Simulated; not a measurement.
# HgSe: how the settings move a single-point run, part 2 of 2

How sensitive is a single-point run of HgSe to its settings? A reference run comes first, then five runs with altered input. The cell is built on a prototype (rocksalt) and needn't be the phase found in nature.

Reference level DFT, HSE06, plane waves, PAW. The steps go on from the part before.

## 5. Variant: exchange pbe, correlation pbe, coeff 0.5, omega 0.1

input.yaml reads:

```yaml
crystal:
  lattice:
    - [0.0, 2.8693166983, 2.8693166983]
    - [2.8693166983, 0.0, 2.8693166983]
    - [2.8693166983, 2.8693166983, 0.0]
  atoms:
    - { symbol: Hg, position: [0.0, 0.0, 0.0] }
    - { symbol: Se, position: [0.5, 0.5, 0.5] }
kpoints:
  mp_grid: { grid: [4, 4, 4] }
hamiltonian:
  xc: { exchange: pbe, correlation: pbe, exx: { coeff: 0.5, omega: 0.1 } }
scf:
  occupations: { method: fermi_dirac, width: 0.02 }
  n_extra_bands: 4
output:
  forces: true
  stress: true
  eigenvalues: true
```

Run with:

```
$ dft run input.yaml --threads 4 --pin off --max-ram 3686MiB --backend cpu --events-out ev --progress --plain --runs-dir out
```

The log of the run (excerpt; [...] marks lines left out):

```text
Warning: output.stress: scf.convergence.dr2_threshold = 1e-7 eV (the SCF's general default) is looser than the 2e-10 eV advised for a printed stress (1e-10 eV for each atom of the cell: 2). What an SCF threshold leaves in a stress goes as its square root, and in the free energy as the [...]
Warning: output.stress: scf.exx.energy_threshold = 1e-6 eV is looser than the 2e-8 eV advised for a stress under a hybrid functional (1e-8 eV for each atom of the cell: 2). Every SCF of the exchange loop can meet its threshold on dr2 while the loop round them stops early: no threshold on [...]
Warning: RAYON_NUM_THREADS=4 ignored (pool sized by the plan → 4); use --threads N
scf.n_extra_bands = 4 over 18 filled bands (N_el = 36.0): the run solves 22 bands
[...]
Pseudopotentials: kind: paw
Pseudopotential: Hg, paw, valence charge 20, recommended cutoff 420 eV (normal), Hg.paw
Pseudopotential: Se, paw, valence charge 16, recommended cutoff 420 eV (normal), Se.paw
Functional definition: unnamed
[...]
Crystal: 2 atoms, lattice volume = 47.246 Å³
Basis set: ecut = 420 eV, 941 PW (Γ), exchange–correlation on 60×60×60 points (8 copies of the dense FFT grid, shifted against one another)
[...]
Frozen-core exchange: fock
[...]
SCF iter   7: F=-19292.325287 eV  HF=-19292.325287 eV  |F-HF|=2.40e-10  |Δ(HF+E_count)|=   1.43e-8  Δρ=1.17e-6  dr2=6.18e-10  ethr=1.62e-12 (applied; sched 1.00e-12)  ⟨swp⟩=4.0  Hψ=481  notcnv=0
[...]
hybrid outer 7: dexx = +3.433e-7 eV, tail = 1.94e-8 eV, Δε = 3.87e-3 eV (about 1.27e-3 eV left of the loop's levels)
hybrid SCF converged: 7 outer / 34 inner (+7 warm-up), last move |dexx| = 3.43e-7 eV, tail = 1.94e-8 eV
Stability not checked: this state was not tested for a lower state beside it, because the functional holds exact exchange (a hybrid, or Hartree-Fock), whose exchange loop this test does not read (fock_operator; see scf.lower_state_search)
Free energy (F): -19292.325287 eV
Frozen-core exchange: fock
[...]
E sigma→0 (E₀):  -19292.323633 eV
Entropy (-TS):   -0.003308 eV (-1.654 meV/atom)
Fermi energy:    10.447085 eV
[...]
--- Forces (eV/Å), atoms counted from 1 ---
  atom   1  Hg    -0.00000000     0.00000000    -0.00000000
  atom   2  Se    -0.00000000     0.00000000    -0.00000000
[...]
--- Stress (GPa, compression-positive) ---
       -2.380229      -0.000000       0.000000
        0.000000      -2.380229       0.000000
        0.000000      -0.000000      -2.380229
  P = ⅓ Tr σ = -2.3802 GPa (-23.802 kbar)
--- Band table (eV; the first three rows and the last of 8) ---
[... band rows left out ...]
[...]
```

Wall time 24 s (4 threads of an x86-64 CPU, shared host); peak memory 0.79 GiB.

Total energies don't compare across a change of functional; the pressure goes from 0.4 to -2.4 GPa. At this fixed cell a lower pressure means that this functional prefers a smaller volume than the reference. Cost: 41 SCF cycles against 19, 24 s against 16 s.

## 6. Variant: exchange pbe, correlation pbe, coeff 1.0, omega 0.3

input.yaml reads:

```yaml
crystal:
  lattice:
    - [0.0, 2.8693166983, 2.8693166983]
    - [2.8693166983, 0.0, 2.8693166983]
    - [2.8693166983, 2.8693166983, 0.0]
  atoms:
    - { symbol: Hg, position: [0.0, 0.0, 0.0] }
    - { symbol: Se, position: [0.5, 0.5, 0.5] }
kpoints:
  mp_grid: { grid: [4, 4, 4] }
hamiltonian:
  xc: { exchange: pbe, correlation: pbe, exx: { coeff: 1.0, omega: 0.3 } }
scf:
  occupations: { method: fermi_dirac, width: 0.02 }
  n_extra_bands: 4
output:
  forces: true
  stress: true
  eigenvalues: true
```

Run with:

```
$ dft run input.yaml --threads 4 --pin off --max-ram 3686MiB --backend cpu --events-out ev --progress --plain --runs-dir out
```

The log of the run (excerpt; [...] marks lines left out):

```text
Warning: output.stress: scf.convergence.dr2_threshold = 1e-7 eV (the SCF's general default) is looser than the 2e-10 eV advised for a printed stress (1e-10 eV for each atom of the cell: 2). What an SCF threshold leaves in a stress goes as its square root, and in the free energy as the [...]
Warning: output.stress: scf.exx.energy_threshold = 1e-6 eV is looser than the 2e-8 eV advised for a stress under a hybrid functional (1e-8 eV for each atom of the cell: 2). Every SCF of the exchange loop can meet its threshold on dr2 while the loop round them stops early: no threshold on [...]
Warning: RAYON_NUM_THREADS=4 ignored (pool sized by the plan → 4); use --threads N
scf.n_extra_bands = 4 over 18 filled bands (N_el = 36.0): the run solves 22 bands
[...]
[... 4 set-up lines as earlier in the session ...]
[...]
Crystal: 2 atoms, lattice volume = 47.246 Å³
Basis set: ecut = 420 eV, 941 PW (Γ), exchange–correlation on 60×60×60 points (8 copies of the dense FFT grid, shifted against one another)
[...]
Frozen-core exchange: fock
[...]
SCF iter   2: F=-19302.602462 eV  HF=-19302.602462 eV  |F-HF|=6.51e-10  |Δ(HF+E_count)|=   3.03e-9  Δρ=1.34e-6  dr2=4.49e-10  ethr=3.56e-12  ⟨swp⟩=4.8  Hψ=510  notcnv=0
[...]
hybrid outer 9: dexx = +4.060e-9 eV, tail = 4.01e-9 eV, Δε = 1.84e-4 eV (about 1.10e-4 eV left of the loop's levels), ΔF = 9.26e-29 eV/Å (tail 1.12e-28)
hybrid SCF converged: 9 outer / 65 inner (+7 warm-up), last move |dexx| = 4.06e-9 eV, tail = 4.01e-9 eV
Stability not checked: this state was not tested for a lower state beside it, because the functional holds exact exchange (a hybrid, or Hartree-Fock), whose exchange loop this test does not read (fock_operator; see scf.lower_state_search)
Free energy (F): -19302.602462 eV
Frozen-core exchange: fock
[...]
E sigma→0 (E₀):  -19302.602401 eV
Entropy (-TS):   -0.000122 eV (-0.061 meV/atom)
Fermi energy:    9.970621 eV
[...]
--- Forces (eV/Å), atoms counted from 1 ---
  atom   1  Hg     0.00000000    -0.00000000     0.00000000
  atom   2  Se    -0.00000000    -0.00000000    -0.00000000
[...]
--- Stress (GPa, compression-positive) ---
       -3.572891       0.000000       0.000000
        0.000000      -3.572891       0.000000
        0.000000       0.000000      -3.572891
  P = ⅓ Tr σ = -3.5729 GPa (-35.729 kbar)
--- Band table (eV; the first three rows and the last of 8) ---
[... band rows left out ...]
[...]
```

Wall time 29 s (4 threads of an x86-64 CPU, shared host); peak memory 0.79 GiB.

Total energies don't compare across a change of functional; the pressure goes from 0.4 to -3.6 GPa and a gap of 0.23 eV opens on the mesh. At this fixed cell a lower pressure means that this functional prefers a smaller volume than the reference. Cost: 72 SCF cycles against 19, 29 s against 16 s.

## 7. Changed: mp_grid.shift [0, 0, 0.5]

input.yaml reads:

```yaml
crystal:
  lattice:
    - [0.0, 2.8693166983, 2.8693166983]
    - [2.8693166983, 0.0, 2.8693166983]
    - [2.8693166983, 2.8693166983, 0.0]
  atoms:
    - { symbol: Hg, position: [0.0, 0.0, 0.0] }
    - { symbol: Se, position: [0.5, 0.5, 0.5] }
kpoints:
  mp_grid: { grid: [4, 4, 4], shift: [0, 0, 0.5] }
hamiltonian:
  xc: hse06
scf:
  occupations: { method: fermi_dirac, width: 0.02 }
  n_extra_bands: 4
output:
  forces: true
  stress: true
  eigenvalues: true
```

Run with:

```
$ dft run input.yaml --threads 4 --pin off --max-ram 3686MiB --backend cpu --events-out ev --progress --plain --runs-dir out
```

The log of the run (excerpt; [...] marks lines left out):

```text
Warning: crystal.symmetry: narrowed to the stabiliser of the k-point mesh — unitary ops 48 → 12; excluded 36 operations that carry a point of the 4×4×4 mesh (shift [0, 0, 0.5]) off the mesh (the run samples exactly the mesh kpoints.mp_grid names, as under crystal.symmetry.detect: false, [...]
Warning: output.stress: scf.convergence.dr2_threshold = 1e-7 eV (the SCF's general default) is looser than the 2e-10 eV advised for a printed stress (1e-10 eV for each atom of the cell: 2). What an SCF threshold leaves in a stress goes as its square root, and in the free energy as the [...]
Warning: output.stress: scf.exx.energy_threshold = 1e-6 eV is looser than the 2e-8 eV advised for a stress under a hybrid functional (1e-8 eV for each atom of the cell: 2). Every SCF of the exchange loop can meet its threshold on dr2 while the loop round them stops early: no threshold on [...]
Warning: RAYON_NUM_THREADS=4 ignored (pool sized by the plan → 4); use --threads N
scf.n_extra_bands = 4 over 18 filled bands (N_el = 36.0): the run solves 22 bands
[...]
[... 4 set-up lines as earlier in the session ...]
[...]
Frozen-core exchange: fock
[...]
SCF 2 stopped early in 5 iterations: F = -19287.381010 eV  dr2 = 1.34e-6
hybrid outer 1: dexx = +1.215e-2 eV, tail = 7.50e-5 eV
[...]
Frozen-core exchange: fock
[...]
SCF iter   4: F=-19287.381215 eV  HF=-19287.381215 eV  |F-HF|=8.73e-11  |Δ(HF+E_count)|=   1.60e-9  Δρ=2.89e-6  dr2=1.16e-9  ethr=3.17e-11  ⟨swp⟩=3.5  Hψ=542  notcnv=0
[...]
hybrid outer 2: dexx = +4.498e-7 eV, tail = 2.85e-8 eV, Δε = 4.68e-3 eV (about 1.30e-4 eV left of the loop's levels)
hybrid SCF converged: 2 outer / 9 inner (+7 warm-up), last move |dexx| = 4.50e-7 eV, tail = 2.85e-8 eV
Stability not checked: this state was not tested for a lower state beside it, because the functional holds exact exchange (a hybrid, or Hartree-Fock), whose exchange loop this test does not read (fock_operator; see scf.lower_state_search)
Free energy (F): -19287.381215 eV
Frozen-core exchange: fock
[...]
E sigma→0 (E₀):  -19287.380892 eV
Entropy (-TS):   -0.000646 eV (-0.323 meV/atom)
Fermi energy:    10.964134 eV
[...]
--- Forces (eV/Å), atoms counted from 1 ---
  atom   1  Hg     0.00000000     0.00000000    -0.00000000
  atom   2  Se    -0.00000000    -0.00000000    -0.00000000
[...]
--- Stress (GPa, compression-positive) ---
       -0.585701       0.107812      -0.107812
        0.107812      -0.585701      -0.107812
       -0.107812      -0.107812      -0.585701
  P = ⅓ Tr σ = -0.5857 GPa (-5.857 kbar)
--- Band table (eV; the first three rows and the last of 10) ---
[... band rows left out ...]
[...]
```

It took 18 s on 4 threads of an x86-64 CPU, shared host; peak memory 0.79 GiB.

Changing the k-point mesh moves the energy by -22.2 meV/atom, and the pressure goes from 0.4 to -0.6 GPa. Sampling errors of the energy have no fixed sign.

## 8. Comparison

This closing draws on all 2 parts.

| run | ending | energy change | pressure (GPa) | gap (eV) | force (eV/Å) | cycles | time |
| --- | --- | --- | --- | --- | --- | --- | --- |
| reference | converged | 0 | 0.4 | 0.00 | 0.00 | 19 | 16 s |
| 1: exchange pbe, correlation pbe, coeff 0.05, omega 0.3 | converged | not comparable | 2.3 | 0.00 | 0.00 | 15 | 14 s |
| 2: exchange pbe, correlation pbe, coeff 1.0, omega 0.2078 | converged | not comparable | -4.3 | 1.01 | 0.00 | 39 | 24 s |
| 3: exchange pbe, correlation pbe, coeff 0.5, omega 0.1 | converged | not comparable | -2.4 | 0.00 | 0.00 | 41 | 24 s |
| 4: exchange pbe, correlation pbe, coeff 1.0, omega 0.3 | converged | not comparable | -3.6 | 0.23 | 0.00 | 72 | 29 s |
| 5: mp_grid.shift [0, 0, 0.5] | converged | -22.2 meV/atom | -0.6 | 0.00 | 0.00 | 16 | 18 s |

Residual by cycle in the longest SCF loop of each run; runs are numbered as in the table. The quantity is the density residual dr2, in eV.

| cycle | reference | run 1 | run 2 | run 3 | run 4 | run 5 |
| --- | --- | --- | --- | --- | --- | --- |
| 1 | 0.00862 | 0.00651 | 3.7e-4 | 0.0154 | 4.5e-4 | 0.00364 |
| 2 | 9.0e-4 | 3.9e-4 | 3.8e-5 | 0.00191 | 1.5e-4 | 1.3e-4 |
| 3 | 6.4e-5 | 5.2e-5 | 1.0e-5 | 8.5e-5 | 5.9e-4 | 1.9e-5 |
| 5 | 1.1e-7 | 4.2e-7 | 1.8e-6 | 9.2e-8 | 0.00139 | 1.9e-7 |
| 6 | 4.6e-9 | 6.3e-9 | 1.0e-6 | 3.7e-9 | 5.0e-4 | 6.1e-9 |
| 7 | 1.3e-10 | 1.6e-10 | 4.2e-7 | 7.0e-11 | 0.00432 | 7.4e-11 |
| 8 | - | - | 6.4e-8 | - | 0.00225 | - |
| 9 | - | - | 4.3e-9 | - | 0.00102 | - |
| 10 | - | - | - | - | 0.00115 | - |
| 12 | - | - | - | - | 0.00424 | - |
| 13 | - | - | - | - | 0.00128 | - |
| 14 | - | - | - | - | 7.0e-9 | - |

**Reading.** «mp_grid.shift [0, 0, 0.5]» moves the energy by -22.2 meV/atom. Of the variants the dearest is «exchange pbe, correlation pbe, coeff 1.0, omega 0.3» (29 s), the cheapest «exchange pbe, correlation pbe, coeff 0.05, omega 0.3» (14 s), on a shared host.
